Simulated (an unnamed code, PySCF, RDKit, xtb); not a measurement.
# CH3ClF3MoN: which of the isomers drawn lies lowest?, part 2 of 2

A sample of isomers of CH3ClF3MoN is drawn. Aim: find which of them has the lowest free energy at 298.15 K, then its properties. The sample is small against all isomers, and the most stable one of this formula need not be in it. One structure proposed beforehand is put among the starts (marked given), to see whether the search confirms or beats it.

xtb, the unnamed code and PySCF; isolated molecules. Earlier steps stand in the parts before.

## 11. c404 at CCSD(T)/def2-SVP

The input, input.yaml:

```yaml
crystal:
  periodic: [false, false, false]
  atoms:
    - symbol: C
      position_ang: [0.266741, -1.725052, 0.295455]
    - symbol: Cl
      position_ang: [1.850475, 2.060555, -0.868000]
    - symbol: F
      position_ang: [0.926435, -0.487578, 0.174573]
    - symbol: F
      position_ang: [-1.062993, 3.150853, -0.164235]
    - symbol: F
      position_ang: [-1.015698, 0.714285, 1.299546]
    - symbol: Mo
      position_ang: [-0.267379, 1.498408, -0.216850]
    - symbol: "N"
      position_ang: [-0.960854, 0.780283, -1.484456]
    - symbol: H
      position_ang: [-0.471175, -1.633540, 1.100986]
    - symbol: H
      position_ang: [1.035105, -2.470741, 0.532037]
    - symbol: H
      position_ang: [-0.217458, -1.938574, -0.666157]
basis:
  gaussian:
    orbitals: def2-SVP
magnetization:
  spin_polarized: false
  initial_magnetization: 0
correlation:
  method: ccsd_t
  frozen_orbitals: {H: 0, C: 1, Cl: 5, Mo: 0, F: 1, "N": 1}
```

On the command line:

```bash
dft run input.yaml --threads 2 --pin off --max-ram 6090MiB --events-out events.jsonl --progress --plain --runs-dir runs
```

The log of the run (excerpt; [...] marks lines left out):

```text
Warning: RAYON_NUM_THREADS=2 ignored (pool sized by the plan → 2); use --threads N
Functional definition: HF
  name "HF"
[...]
1312 factors; integrals over basis functions are off by at most 1.5e-3 eV
[...]
mean field -25007.41166237 eV, -919.0054279597 hartree, gradient 1.8e-6 eV, S^2 0.000000; 0 other end points of the search recorded, 0 dependent functions left out; unrestricted orbitals would lower it
10 core orbitals not correlated: weight in the atoms' cores, before any rotation towards them, 1.000 or more for the frozen orbitals, at most 0.000 for the correlated occupied ones
reference -25007.41166237 eV, -919.0054279597 hartree; 27, 27 occupied and 97, 97 virtual orbitals, 1312 factors
second order -39.68985495 eV of doubles, -0.00000000 eV of singles
cycle   1  -36.24978604 eV  change     3.4e0 eV  update   2.9e-1
[...]
cycle  12  -38.53272223 eV  change    1.7e-5 eV  update   4.5e-5
perturbative correction -1.45070803 eV, -0.0533125369 hartree
Total energy: -25047.39509264 eV, -920.4747919202 hartree
```

It took 89 s on 2 threads of Arm Neoverse V2, shared host; peak memory 1.2 GiB.

For c891d, c404 the log finds that unrestricted Hartree-Fock orbitals lie lower, a sign to watch the closed-shell reference there.

## 12. The ranking

Energies in kcal/mol from c891d; G adds the thermal terms to the CCSD(T)/def2-SVP + MP2/def2-TZVPP - MP2/def2-SVP energy.

| label | SMILES | spin | PBE0-D4/def2-SVP | HF/def2-SVP | MP2/def2-SVP | CCSD(T)/def2-SVP + MP2/def2-TZVPP - MP2/def2-SVP | G | share at equilibrium | T1 |
| --- | --- | --- | --- | --- | --- | --- | --- | --- | --- |
| c891d | C[N]=[Mo]([F])([F])([F])[Cl] | singlet | 0.0 | 0.0 | 0.0 | 0.0 | 0.0 | 100.0 % | 0.020 |
| c404 | [CH3][F][Mo]([N])([F])([F])[Cl] ‡ | singlet | 31.6 | 13.3 | 14.4 | 21.3 | 19.8 | < 0.1 % | 0.019 |
| c508 | C[N]=[Mo]([F])([F])([F])[Cl] | triplet | 51.0 | 19.3 | 88.5 | 59.8 | 57.4 | < 0.1 % | 0.032 |

‡ marks the bonded skeleton alone, with all bonds drawn single: no Lewis structure was assigned that passes a check against the bond lengths.

Lowest found: c891d, `C[N]=[Mo]([F])([F])([F])[Cl]`, a singlet. Bond lengths: Cl2–Mo6 2.302 Å, F3–Mo6 1.852 Å, F4–Mo6 1.855 Å, F5–Mo6 1.852 Å, C1–N7 1.411 Å, Mo6–N7 1.670 Å, C1–H8 1.102 Å, C1–H9 1.102 Å, C1–H10 1.103 Å. Some angles: Cl2–Mo6–F3 88.1°, Cl2–Mo6–F4 153.2°, Cl2–Mo6–F5 88.0°, Cl2–Mo6–N7 101.6°, F3–Mo6–F4 85.8°, F3–Mo6–F5 153.5°, F3–Mo6–N7 103.2°, F4–Mo6–F5 85.8°, F4–Mo6–N7 105.2°, F5–Mo6–N7 103.2°.

```xyz
10

C    -0.3226    0.8869   -0.2156
Cl   -0.9346   -0.3795    3.7101
F     0.5801   -2.2158    2.0417
F    -1.3603   -2.9097    0.5826
F    -2.9026   -1.3154    1.7890
Mo   -1.0581   -1.4360    1.6684
N    -0.6617   -0.1958    0.6225
H    -1.1507    1.0989   -0.9110
H     0.5870    0.6483   -0.7901
H    -0.1342    1.7796    0.4038
```

## 13. Density, orbitals and dipole (PBE0/def2-SVPD)

The input, input.yaml:

```yaml
crystal:
  periodic: [false, false, false]
  atoms:
    - symbol: C
      position_ang: [-0.322603, 0.886868, -0.215618]
    - symbol: Cl
      position_ang: [-0.934574, -0.379473, 3.710062]
    - symbol: F
      position_ang: [0.580119, -2.215778, 2.041684]
    - symbol: F
      position_ang: [-1.360255, -2.909684, 0.582596]
    - symbol: F
      position_ang: [-2.902585, -1.315438, 1.788955]
    - symbol: Mo
      position_ang: [-1.058104, -1.436003, 1.668406]
    - symbol: "N"
      position_ang: [-0.661720, -0.195833, 0.622457]
    - symbol: H
      position_ang: [-1.150710, 1.098875, -0.910952]
    - symbol: H
      position_ang: [0.586959, 0.648298, -0.790054]
    - symbol: H
      position_ang: [-0.134161, 1.779628, 0.403804]
basis:
  gaussian: {orbitals: def2-SVPD}
magnetization: {spin_polarized: false}
hamiltonian: {xc: {name: PBE0}}
output: {forces: true, orbitals: {seedname: orbitals}}
```

On the command line:

```bash
dft run input.yaml --threads 2 --pin off --max-ram 6090MiB --events-out events.jsonl --progress --plain --runs-dir runs
```

The log of the run (excerpt; [...] marks lines left out):

```text
Warning: RAYON_NUM_THREADS=2 ignored (pool sized by the plan → 2); use --threads N
[... 2 set-up lines as earlier in the session ...]
[...]
1719 factors; their error is unknown
[...]
mean field -25083.54321325 eV, -921.8032108508 hartree, gradient 4.1e-5 eV, S^2 0.000000; 0 other end points of the search recorded, 0 dependent functions left out
[...]
reference -25083.54325818 eV, -921.8032125018 hartree; 37, 37 occupied and 157, 157 virtual orbitals, 1719 factors
Total energy: -25083.54325818 eV, -921.8032125018 hartree
Atom 0 at    -0.322603     0.886868    -0.215618 Å, force     0.029557     0.094291    -0.066844 eV/Å
Atom 1 at    -0.934574    -0.379473     3.710062 Å, force     0.006063     0.033055     0.071111 eV/Å
Atom 2 at     0.580119    -2.215778     2.041684 Å, force     0.170331    -0.062494     0.057295 eV/Å
Atom 3 at    -1.360255    -2.909684     0.582596 Å, force    -0.034661    -0.167545    -0.128256 eV/Å
Atom 4 at    -2.902585    -1.315438     1.788955 Å, force    -0.186859     0.027353     0.028287 eV/Å
Atom 5 at    -1.058104    -1.436003     1.668406 Å, force     0.010720     0.059696     0.058591 eV/Å
Atom 6 at    -0.661720    -0.195833     0.622457 Å, force     0.024970     0.080790    -0.066126 eV/Å
Atom 7 at    -1.150710     1.098875    -0.910952 Å, force     0.035620    -0.018683     0.037342 eV/Å
Atom 8 at     0.586959     0.648298    -0.790054 Å, force    -0.044721     0.001881     0.031800 eV/Å
Atom 9 at    -0.134161     1.779628     0.403804 Å, force    -0.011019    -0.048344    -0.023199 eV/Å
Dipole moment:     0.233388     0.734096    -0.604761 e Å
```

Wall time 11 s (2 threads of Arm Neoverse V2, shared host); peak memory 0.67 GiB.

## 14. Electronic excitations (TD-CAM-B3LYP/def2-SVPD)

An in-house driver calls PySCF's response routines at TD-CAM-B3LYP/def2-SVPD; it has no typed input.

The log of the run:

```text
coarse grid: 48104 points
cycle   1  E = -921.9678801707  dE = -7.640e+00  |g| = 1.144e+00  |ddm| = 5.150e+00
cycle   2  E = -921.2965574979  dE =  6.713e-01  |g| = 2.352e+00  |ddm| = 2.638e+00
cycle   3  E = -922.1909281916  dE = -8.944e-01  |g| = 2.826e-01  |ddm| = 1.795e+00
cycle   4  E = -922.2014955802  dE = -1.057e-02  |g| = 1.922e-01  |ddm| = 5.049e-01
cycle   5  E = -922.2082043060  dE = -6.709e-03  |g| = 7.755e-02  |ddm| = 2.031e-01
cycle   6  E = -922.2093716790  dE = -1.167e-03  |g| = 1.117e-02  |ddm| = 6.419e-02
cycle   7  E = -922.2094000418  dE = -2.836e-05  |g| = 4.030e-03  |ddm| = 1.797e-02
cycle   8  E = -922.2094041308  dE = -4.089e-06  |g| = 1.665e-03  |ddm| = 5.965e-03
final grid: 99280 points
cycle   9  E = -922.2094686987  dE =  2.231e-07  |g| = 2.624e-03  |ddm| = 4.582e-03
cycle  10  E = -922.2094658118  dE =  2.887e-06  |g| = 4.854e-03  |ddm| = 5.500e-03
cycle  11  E = -922.2094697888  dE = -3.977e-06  |g| = 8.735e-04  |ddm| = 3.984e-03
cycle  12  E = -922.2094699437  dE = -1.549e-07  |g| = 1.395e-04  |ddm| = 7.594e-04
cycle  13  E = -922.2094699504  dE = -6.742e-09  |g| = 4.927e-05  |ddm| = 1.989e-04
cycle  14  E = -922.2094699530  dE = -2.563e-09  |g| = 2.630e-05  |ddm| = 1.914e-04
cycle  15  E = -922.2094699532  dE = -2.194e-10  |g| = 8.790e-06  |ddm| = 4.236e-05
converged SCF energy = -922.2094699532

Static polarisability (au): isotropic 80.053, principal 64.786 79.921 95.450

Singlet excitations
state   eV       nm        f      main configurations
  1   3.3527    369.8   0.00024   H->L 0.97
  2   3.6945    335.6   0.00330   H-2->L 0.79, H-1->L 0.20
  3   4.1440    299.2   0.02890   H-1->L 0.72, H-2->L 0.19
  4   4.5452    272.8   0.00249   H-3->L 0.94
  5   4.7176    262.8   0.00013   H-2->L+1 0.64, H->L+2 0.17, H-1->L+1 0.12
  6   4.9290    251.5   0.00632   H-4->L 0.91
  7   5.0519    245.4   0.00120   H->L+2 0.65, H-2->L+1 0.16
  8   5.0634    244.9   0.02772   H->L+1 0.57, H-2->L+2 0.25

Triplet excitations (Tamm-Dancoff, eV): 3.2027 3.3592 3.6015
```

The roots found:

| excited state | energy (eV) | strength |
| --- | --- | --- |
| 1 | 3.353 | 0.0002 |
| 2 | 3.695 | 0.0033 |
| 3 | 4.144 | 0.0289 |
| 4 | 4.545 | 0.0025 |
| 5 | 4.718 | 0.0001 |
| 6 | 4.929 | 0.0063 |
| 7 | 5.052 | 0.0012 |
| 8 | 5.063 | 0.0277 |

## 15. The cation at the same geometry (PBE0/def2-SVPD)

input.yaml, as its differences from that of step 13:

```diff
@@ -24,5 +24,9 @@
 basis:
-  gaussian: {orbitals: def2-SVPD}
-magnetization: {spin_polarized: false}
-hamiltonian: {xc: {name: PBE0}}
-output: {forces: true, orbitals: {seedname: orbitals}}
+  gaussian:
+    orbitals: def2-SVPD
+total_charge: 1
+magnetization:
+  spin_polarized: true
+  initial_magnetization: 1
+hamiltonian:
+  xc: pbe0
```

On the command line:

```bash
dft run input.yaml --threads 2 --pin off --max-ram 6090MiB --events-out events.jsonl --progress --plain --runs-dir runs
```

The log of the run:

```text
Warning: RAYON_NUM_THREADS=2 ignored (pool sized by the plan → 2); use --threads N
[... 2 set-up lines as earlier in the session ...]
  parameter a = 0.25
  parameter kappa = 0.804
  parameter beta = 0.06672455060314922
  exchange = (1 - a)*pbe_x(kappa = kappa, mu = beta*pi^2/3) + a*exact_x
  correlation = pbe_c(beta = beta)
1719 factors; their error is unknown
mean field evaluation 1: about -25050.7109 eV, gradient 7.6e1 eV
mean field evaluation 2: about -24810.2363 eV, gradient 2.5e2 eV
mean field evaluation 4: about -25069.2646 eV, gradient 2.6e1 eV
mean field evaluation 8: about -25072.3132 eV, gradient 1.3e0 eV
mean field evaluation 16: about -25072.4847 eV, gradient 2.8e-2 eV
mean field evaluation 32: about -25072.4847 eV, gradient 2.9e-5 eV
mean field -25072.48469009 eV, -921.3968176204 hartree, gradient 8.3e-6 eV, S^2 0.777735; 4 other end points of the search recorded, 0 dependent functions left out
reference -25072.48474128 eV, -921.3968195016 hartree; 37, 36 occupied and 157, 158 virtual orbitals, 1719 factors
Total energy: -25072.48474128 eV, -921.3968195016 hartree
```

Run time: 51 s. Hardware: 2 threads of Arm Neoverse V2, shared host; peak memory 1.3 GiB.

Difference from the parent: 11.06 eV.

## 16. The anion at the same geometry (PBE0/def2-SVPD)

The input, input.yaml:

```yaml
crystal:
  periodic: [false, false, false]
  atoms:
    - {symbol: C, position_ang: [-0.322603, 0.886868, -0.215618]}
    - {symbol: Cl, position_ang: [-0.934574, -0.379473, 3.710062]}
    - {symbol: F, position_ang: [0.580119, -2.215778, 2.041684]}
    - {symbol: F, position_ang: [-1.360255, -2.909684, 0.582596]}
    - {symbol: F, position_ang: [-2.902585, -1.315438, 1.788955]}
    - {symbol: Mo, position_ang: [-1.058104, -1.436003, 1.668406]}
    - {symbol: N, position_ang: [-0.661720, -0.195833, 0.622457]}
    - {symbol: H, position_ang: [-1.150710, 1.098875, -0.910952]}
    - {symbol: H, position_ang: [0.586959, 0.648298, -0.790054]}
    - {symbol: H, position_ang: [-0.134161, 1.779628, 0.403804]}
basis:
  gaussian:
    orbitals: def2-SVPD
total_charge: -1
magnetization:
  spin_polarized: true
  initial_magnetization: 1
hamiltonian:
  xc: {name: PBE0}
scf:
  lower_state_search: "off"
```

On the command line:

```bash
dft run input.yaml --threads 2 --pin off --max-ram 6090MiB --events-out events.jsonl --progress --plain --runs-dir runs
```

The log of the run (excerpt; [...] marks lines left out):

```text
Warning: RAYON_NUM_THREADS=2 ignored (pool sized by the plan → 2); use --threads N
[... 2 set-up lines as earlier in the session ...]
[...]
1719 factors; their error is unknown
[...]
mean field -25086.05988851 eV, -921.8956969605 hartree, gradient 8.5e-6 eV, S^2 0.757871; 0 other end points of the search recorded, 0 dependent functions left out
reference -25086.05992982 eV, -921.8956984786 hartree; 38, 37 occupied and 156, 157 virtual orbitals, 1719 factors
Total energy: -25086.05992982 eV, -921.8956984786 hartree
Checks for a lower state left out: stability, starts, cluster_reference, orbital_swaps, neighbouring_geometries, increment
```

Run time: 11 s. Hardware: 2 threads of Arm Neoverse V2, shared host; peak memory 0.77 GiB.

Parent less the species with the added electron: 2.52 eV.

## 17. The triplet at the same geometry (PBE0/def2-SVPD)

input.yaml, as its differences from that of step 16:

```diff
@@ -14,11 +14,4 @@
 basis:
-  gaussian:
-    orbitals: def2-SVPD
-total_charge: -1
-magnetization:
-  spin_polarized: true
-  initial_magnetization: 1
-hamiltonian:
-  xc: {name: PBE0}
-scf:
-  lower_state_search: "off"
+  gaussian: {orbitals: def2-SVPD}
+magnetization: {spin_polarized: true, initial_magnetization: 2}
+hamiltonian: {xc: pbe0}
```

On the command line:

```bash
dft run input.yaml --threads 2 --pin off --max-ram 6090MiB --events-out events.jsonl --progress --plain --runs-dir runs
```

The log of the run (excerpt; [...] marks lines left out):

```text
Warning: RAYON_NUM_THREADS=2 ignored (pool sized by the plan → 2); use --threads N
[... 7 set-up lines as earlier in the session ...]
1719 factors; their error is unknown
mean field evaluation 1: about -25068.7678 eV, gradient 5.6e1 eV
mean field evaluation 2: about -24995.4318 eV, gradient 1.5e2 eV
mean field evaluation 4: about -25079.6933 eV, gradient 1.3e1 eV
mean field evaluation 8: about -25080.5026 eV, gradient 5.7e-1 eV
mean field evaluation 16: about -25080.6614 eV, gradient 5.2e-3 eV
mean field evaluation 32: about -25080.6614 eV, gradient 3.5e-5 eV
mean field evaluation 64: about -25080.5410 eV, gradient 1.6e0 eV
mean field -25080.66143433 eV, -921.6973074286 hartree, gradient 1.5e-6 eV, S^2 2.013647; 6 other end points of the search recorded, 0 dependent functions left out
reference -25080.66147830 eV, -921.6973090445 hartree; 38, 36 occupied and 156, 158 virtual orbitals, 1719 factors
Total energy: -25080.66147830 eV, -921.6973090445 hartree
```

It took 66 s on 2 threads of Arm Neoverse V2, shared host; peak memory 1.3 GiB.

It lies 2.88 eV above the singlet.

## 18. Results

This closing draws on all 2 parts.

| quantity | value |
| --- | --- |
| lowest structure found | C[N]=[Mo]([F])([F])([F])[Cl], singlet |
| next finalist | [CH3][F][Mo]([N])([F])([F])[Cl] ‡, singlet, 19.8 kcal/mol higher in G |
| share at equilibrium, among the finalists | 100.0 % |
| funnel | 8 starts, 5 minima at GFN2-xTB, 5 screening runs, 3 relaxed, 3 ranked |
| dipole moment (PBE0/def2-SVPD) | 4.70 D |
| HOMO energy (PBE0/def2-SVPD) | -9.09 eV |
| LUMO energy (PBE0/def2-SVPD) | -4.25 eV |
| HOMO–LUMO gap (PBE0/def2-SVPD) | 4.83 eV |
| lowest excitation (TD-CAM-B3LYP/def2-SVPD) | 3.35 eV (f = 0.000) |
| strongest of the states computed, same level | 4.14 eV (f = 0.029) |
| lowest triplet excitation, same level, Tamm-Dancoff | 3.20 eV |
| vertical ionisation energy | 11.06 eV |
| vertical electron affinity | 2.52 eV |
| vertical triplet less singlet | +2.88 eV |

In words: `C[N]=[Mo]([F])([F])([F])[Cl]` comes out lowest. Among the finalists first place is clear (19.8 kcal/mol); structures outside the list aren't covered. PBE0-D4/def2-SVP, HF/def2-SVP and MP2/def2-SVP already put its bonding pattern lowest among the structures in one piece. Spin-orbit coupling, which matters for elements this heavy, is left out. The structure proposed beforehand is the winner. Lowest found is not proven lowest: the search is finite, and each finalist counts with one conformer. Only 1 drawn pattern was tried, so whole families of isomers are missing, and the result ranks this sample alone. The lowest isomer need not be the one that is made and kept in a bottle, which depends on barriers.

‡ marks the bonded skeleton alone, with all bonds drawn single: no Lewis structure was assigned that passes a check against the bond lengths.
